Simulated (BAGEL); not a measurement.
# C2H7NSi (SMILES C=C[SiH2]N): RI-MP2/cc-pVDZ (density fitting with cc-pvqz-jkfit)

Aim: the energy change on altering one bond length of C2H7NSi at RI-MP2/cc-pVDZ (density fitting with cc-pvqz-jkfit), from 2 runs. 

The calculation is run with BAGEL 1.2.2.

1 further run of the same task is left out (set aside as unsound or not needed).

### Step 1. The system as given

C2H7NSi: 11 atoms, total charge 0, spin state singlet. As SMILES, `C=C[SiH2]N`. Geometry: relaxed at PBE0-D4/def2-TZVP. This is one conformer, not always the lowest.

Bond lengths: C1–C2 1.330 Å, C2–Si3 1.865 Å, Si3–N4 1.715 Å, C1–H5 1.087 Å, C1–H6 1.087 Å, C2–H7 1.091 Å, Si3–H8 1.488 Å, Si3–H9 1.488 Å, N4–H10 1.006 Å, N4–H11 1.006 Å. Some angles: C1–C2–Si3 123.1°, C2–Si3–N4 114.9°, C1–C2–H7 118.1°, Si3–C2–H7 118.8°, C2–C1–H5 122.6°, C2–C1–H6 121.2°, C2–Si3–H8 108.4°, C2–Si3–H9 108.4°, N4–Si3–H8 107.9°, N4–Si3–H9 108.0°.

### Step 2. The energy at RI-MP2/cc-pVDZ (density fitting with cc-pvqz-jkfit)

Contents of mp2.json:

```json
{ "bagel": [

{
  "title": "molecule",
  "basis": "cc-pvdz.json",
  "df_basis": "cc-pvqz-jkfit",
  "angstrom": true,
  "geometry": [
    { "atom": "C", "xyz": [      -0.676100,       1.337000,      -0.945000 ] },
    { "atom": "C", "xyz": [       0.089300,       1.208600,       0.135100 ] },
    { "atom": "Si", "xyz": [       0.596500,      -0.444500,       0.832600 ] },
    { "atom": "N", "xyz": [       0.002900,      -1.803700,      -0.028600 ] },
    { "atom": "H", "xyz": [      -0.967100,       2.304600,      -1.344700 ] },
    { "atom": "H", "xyz": [      -1.046800,       0.465600,      -1.479100 ] },
    { "atom": "H", "xyz": [       0.433000,       2.116700,       0.631600 ] },
    { "atom": "H", "xyz": [       0.099500,      -0.536600,       2.232600 ] },
    { "atom": "H", "xyz": [       2.083200,      -0.516700,       0.836000 ] },
    { "atom": "H", "xyz": [       0.404900,      -2.086000,      -0.906300 ] },
    { "atom": "H", "xyz": [      -0.953800,      -2.102100,       0.056300 ] }
  ]
},

{ "title": "hf" },

{ "title": "mp2", "ncore": 8 }

]}
```

The basis set cc-pVDZ is read from a file made from the Basis Set Exchange's data (not shown).

Launch:

```sh
$ BAGEL_NUM_THREADS=1 BAGEL mp2.json > mp2.out
```

The log of the run:

```text
* using 1 threads per process

  ===============================================================
  ===============================================================

  *** Geometry ***

  { "atom" : "C", "xyz" : [     -1.277644,      2.526564,     -1.785791 ] },
  { "atom" : "C", "xyz" : [      0.168753,      2.283923,      0.255302 ] },
  { "atom" : "Si", "xyz" : [      1.127222,     -0.839983,      1.573386 ] },
  { "atom" : "N", "xyz" : [      0.005480,     -3.408499,     -0.054046 ] },
  { "atom" : "H", "xyz" : [     -1.827554,      4.355063,     -2.541115 ] },
  { "atom" : "H", "xyz" : [     -1.978165,      0.879856,     -2.795094 ] },
  { "atom" : "H", "xyz" : [      0.818251,      3.999983,      1.193551 ] },
  { "atom" : "H", "xyz" : [      0.188028,     -1.014027,      4.219003 ] },
  { "atom" : "H", "xyz" : [      3.936677,     -0.976421,      1.579811 ] },
  { "atom" : "H", "xyz" : [      0.765150,     -3.941969,     -1.712659 ] },
  { "atom" : "H", "xyz" : [     -1.802421,     -3.972393,      0.106392 ] },

  Number of auxiliary basis functions:      823

  Since a DF basis is specified, we compute 2- and 3-index integrals:
    o Being stored without compression. Storage requirement is 0.059 GB

  Number of basis functions:       95
  Number of electrons      :       40

    * METHOD: MOLECULE                             0.61

  *** RHF ***

  === Nuclear Repulsion ===
   159.2932278697

      * DIIS with orbital gradients will be used.

  === RHF iteration (cc-pvdz.json) ===
      0       -422.96274102          0.01647931           0.11
      1       -423.14358870          0.00888935           0.11
      2       -423.19739512          0.00145360           0.14
      3       -423.19923435          0.00035477           0.11
      4       -423.19931756          0.00006946           0.11
      5       -423.19932221          0.00001869           0.11
      6       -423.19932257          0.00000856           0.11
      7       -423.19932264          0.00000237           0.11
      8       -423.19932265          0.00000090           0.11
      9       -423.19932265          0.00000029           0.11
     10       -423.19932265          0.00000010           0.11
     11       -423.19932265          0.00000005           0.13
     12       -423.19932265          0.00000002           0.12
     13       -423.19932265          0.00000001           0.11
    * SCF iteration converged.

    * Permanent dipole moment:
           (    0.343208,     0.042270,     0.486312) a.u.

    * METHOD: HF                                   1.82

  *** RHF ***

  === Nuclear Repulsion ===
   159.2932278697

      * DIIS with orbital gradients will be used.

  === RHF iteration (cc-pvdz.json) ===
      0       -423.19932265          0.00000000           0.11
    * SCF iteration converged.

    * Permanent dipole moment:
           (    0.343208,     0.042270,     0.486311) a.u.

  === DF-MP2 calculation ===

    * freezing 8 orbitals
    * 3-index integral transformation done
    * assembly done

      MP2 correlation energy:   -0.5398885191      0.07

      MP2 total energy:       -423.7392111714

    * METHOD: MP2                                  0.30

  ===============================================================
```

Wall time 3.3 s (1 thread of Intel Xeon 6975P-C (Granite Rapids), shared host); peak memory 0.2 GiB.

### Step 3. The distorted shape, same level

Contents of job.json:

```json
{ "bagel" : [

{
  "title" : "molecule",
  "basis" : "cc-pvdz.json",
  "df_basis" : "cc-pvqz-jkfit",
  "angstrom" : true,
  "geometry" : [
    { "atom" : "C", "xyz" : [   -0.389062,    1.426529,   -0.970473 ] },
    { "atom" : "C", "xyz" : [    0.376338,    1.298129,    0.109627 ] },
    { "atom" : "Si", "xyz" : [    0.883538,   -0.354971,    0.807127 ] },
    { "atom" : "N", "xyz" : [    0.289938,   -1.714171,   -0.054073 ] },
    { "atom" : "H", "xyz" : [   -0.680062,    2.394129,   -1.370173 ] },
    { "atom" : "H", "xyz" : [   -0.759762,    0.555129,   -1.504573 ] },
    { "atom" : "H", "xyz" : [    0.720038,    2.206229,    0.606127 ] },
    { "atom" : "H", "xyz" : [    0.386538,   -0.447071,    2.207127 ] },
    { "atom" : "H", "xyz" : [    2.370238,   -0.427171,    0.810527 ] },
    { "atom" : "H", "xyz" : [    0.691938,   -1.996471,   -0.931773 ] },
    { "atom" : "H", "xyz" : [   -0.953800,   -2.102100,    0.056300 ] }
  ]
},
{
  "title" : "hf"
},
{
  "title" : "mp2",
  "ncore" : 8
}

]}
```

The basis set cc-pVDZ is read from a file made from the Basis Set Exchange's data (not shown).

Launch:

```sh
$ BAGEL_NUM_THREADS=1 BAGEL job.json > job.out
```

The log of the run:

```text
* using 1 threads per process

  ===============================================================
  ===============================================================

  *** Geometry ***

  { "atom" : "C", "xyz" : [     -0.735221,      2.695749,     -1.833928 ] },
  { "atom" : "C", "xyz" : [      0.711176,      2.453108,      0.207165 ] },
  { "atom" : "Si", "xyz" : [      1.669645,     -0.670798,      1.525249 ] },
  { "atom" : "N", "xyz" : [      0.547903,     -3.239314,     -0.102183 ] },
  { "atom" : "H", "xyz" : [     -1.285131,      4.524248,     -2.589252 ] },
  { "atom" : "H", "xyz" : [     -1.435742,      1.049042,     -2.843231 ] },
  { "atom" : "H", "xyz" : [      1.360675,      4.169169,      1.145414 ] },
  { "atom" : "H", "xyz" : [      0.730451,     -0.844842,      4.170866 ] },
  { "atom" : "H", "xyz" : [      4.479101,     -0.807236,      1.531674 ] },
  { "atom" : "H", "xyz" : [      1.307573,     -3.772783,     -1.760796 ] },
  { "atom" : "H", "xyz" : [     -1.802421,     -3.972393,      0.106392 ] },

  Number of auxiliary basis functions:      823

  Since a DF basis is specified, we compute 2- and 3-index integrals:
    o Being stored without compression. Storage requirement is 0.059 GB

  Number of basis functions:       95
  Number of electrons      :       40

    * METHOD: MOLECULE                             0.58

  *** RHF ***

  === Nuclear Repulsion ===
   158.0065948778

      * DIIS with orbital gradients will be used.

  === RHF iteration (cc-pvdz.json) ===
      0       -422.90317925          0.01641671           0.11
      1       -423.07967427          0.00964602           0.11
      2       -423.14704467          0.00159153           0.14
      3       -423.14940689          0.00046661           0.11
      4       -423.14957477          0.00009717           0.11
      5       -423.14958649          0.00002908           0.11
      6       -423.14958766          0.00001393           0.11
      7       -423.14958790          0.00000347           0.11
      8       -423.14958792          0.00000100           0.11
      9       -423.14958792          0.00000033           0.11
     10       -423.14958792          0.00000014           0.11
     11       -423.14958792          0.00000006           0.12
     12       -423.14958792          0.00000002           0.12
     13       -423.14958792          0.00000001           0.11
     14       -423.14958792          0.00000000           0.11
    * SCF iteration converged.

    * Permanent dipole moment:
           (    0.387175,     0.055597,     0.479611) a.u.

    * METHOD: HF                                   1.90

  *** RHF ***

  === Nuclear Repulsion ===
   158.0065948778

      * DIIS with orbital gradients will be used.

  === RHF iteration (cc-pvdz.json) ===
      0       -423.14958792          0.00000000           0.10
    * SCF iteration converged.

    * Permanent dipole moment:
           (    0.387176,     0.055597,     0.479611) a.u.

  === DF-MP2 calculation ===

    * freezing 8 orbitals
    * 3-index integral transformation done
    * assembly done

      MP2 correlation energy:   -0.5471847299      0.07

      MP2 total energy:       -423.6967726547

    * METHOD: MP2                                  0.30

  ===============================================================
```

It took 3.3 s on 1 thread of Intel Xeon 6975P-C (Granite Rapids), shared host; peak memory 0.2 GiB.

### Step 4. Results

At RI-MP2/cc-pVDZ (density fitting with cc-pvqz-jkfit), 8 core orbitals frozen:

| quantity | value |
| --- | --- |
| first shape: total energy | -423.73921 Eh |
| first shape: correlation energy (8 core orbitals frozen) | -539.9 mEh |
| distorted shape: total energy | -423.69677 Eh |
| distorted shape: correlation energy (8 core orbitals frozen) | -547.2 mEh |
| energy change with the N4–H11 bond stretched from 1.006 to 1.307 Å | 1.155 eV |

What this shows: With the N4–H11 bond stretched from 1.006 to 1.307 Å the energy rises by 1.15 eV (27 kcal/mol). The first shape isn't relaxed at this level, so the change isn't measured from a minimum.
